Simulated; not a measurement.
# CaFe2As2 (I4/mmm): equation of state

An exercise on one series of results from a longer session: the logs are not shown, and one member is left open.

Program: an electronic-structure code. Level of theory: DFT LDA, scalar-relativistic, plane waves, PAW. These are calculated values, not measurements.

### The system as given

Symmetry: I4/mmm, No. 139, tetragonal system. Conventional cell: a = 3.892 Å, b = 3.892 Å, c = 10.063 Å, α = 90.00°, β = 90.00°, γ = 90.00°. Ca (site symmetry 4/mmm) is surrounded by 8 As at 3.08 Å and 8 Fe at 3.18 Å. Around Fe (site symmetry -4m2) lie 4 As at 2.26 Å. As (site symmetry 4mm) is surrounded by 4 Fe at 2.26 Å and 1 As at 2.75 Å and 4 Ca at 3.08 Å.

Coordinates:

```xyz
5
Lattice="0.0000 2.7524 5.0316 2.7524 0.0000 5.0316 2.7524 2.7524 0.0000" Properties=species:S:1:pos:R:3 pbc="T T T"
Ca    2.7524    2.7524    5.0316
Fe    1.3762    1.3762    2.5158
Fe    4.1286    4.1285    7.5474
As    2.7524    2.7524    8.6903
As    2.7524    2.7524    1.3728
```

An earlier run at LDA left this cell at 15.247 Å³/atom and 0.00 GPa (12×12×12 mesh).

Volume factors to run: 0.980, 1.020, 0.960, 1.040.

The first run:

The input, input.yaml:

```yaml
crystal:
  lattice:
    - [0.0, 2.7338871887, 4.9977999575]
    - [2.7339299597, 0.0, 4.9977999575]
    - [2.7339299597, 2.7338871887, 0.0]
  atoms:
    - { symbol: Ca, position: [0.5, 0.5, 0.5] }
    - { symbol: Fe, position: [0.25, 0.25, 0.25] }
    - { symbol: Fe, position: [0.75, 0.75, 0.75] }
    - { symbol: As, position: [0.8635797487, 0.8635797487, 0.1364202513] }
    - { symbol: As, position: [0.1364202513, 0.1364202513, 0.8635797487] }
basis:
  ecutwfc: 420
  ecutrho_ratio: 4
kpoints:
  mp_grid: { grid: [12, 12, 12] }
hamiltonian:
  xc: lda
scf:
  occupations: { method: gaussian, width: 0.05 }
output:
  forces: true
  stress: true
  eigenvalues: true
relax:
  f_tol: 0.01
  max_steps: 40
  cell: { stress_tol: 0.1, fix: [volume] }
```

Run with:

```sh
dft run input.yaml --threads 4 --pin off --max-ram 10240MiB --backend cpu --events-out ev --progress --plain --runs-dir out
```

Among the steps run: Scaling the volume by 0.980; Volume × 1.020; Scaling the volume by 0.960; Scaling the volume by 1.040.

One of the session's tables, all rows but one given; the rest of the session is left out.

| volume (Å³/atom) | energy (meV/atom) | pressure (GPa) |
| --- | --- | --- |
| 14.637 | 9.18 | 5.06 |
| 14.942 | ? | ? |
| 15.247 | 0.00 | 0.00 |
| 15.552 | 1.97 | -2.03 |
| 15.857 | 7.50 | -3.76 |

**Question.** Estimate the row for volume (Å³/atom) = 14.942.

Worked estimate for «energy (meV/atom)». A straight line through the neighbours (14.637, 9.18) and (15.247, 0.00) gives 9.18 + (0.00 − 9.18) × (14.942 − 14.637) / (15.247 − 14.637) = 4.59; a parabola fitted to 3 rows on both sides gives 2.40.

**Answer.** energy (meV/atom): 2.19; pressure (GPa): 2.35. In «energy (meV/atom)» the line misses by +2.40 and the parabola by +0.21.

volume (Å³/atom), energy (meV/atom) and a bar:
```
    14.64        9.2 ##############################
    14.94        2.2 #######
    15.25        0.0 
    15.55        2.0 ######
    15.86        7.5 ########################
```

Limits of these values: Warnings in the runs' records: near symmetry operations not taken, structure snapped to symmetry.

Wall-clock times with 5 atoms in the input, where recorded: LDA fixed-volume relaxation (4 runs), 27 to 51 s each; LDA single point, 65 s. They ran on 4 threads of Intel Xeon Platinum 8223CL (Skylake/Cascade Lake). This isn't a like-for-like benchmark. The hosts were shared, and the program was a development build.
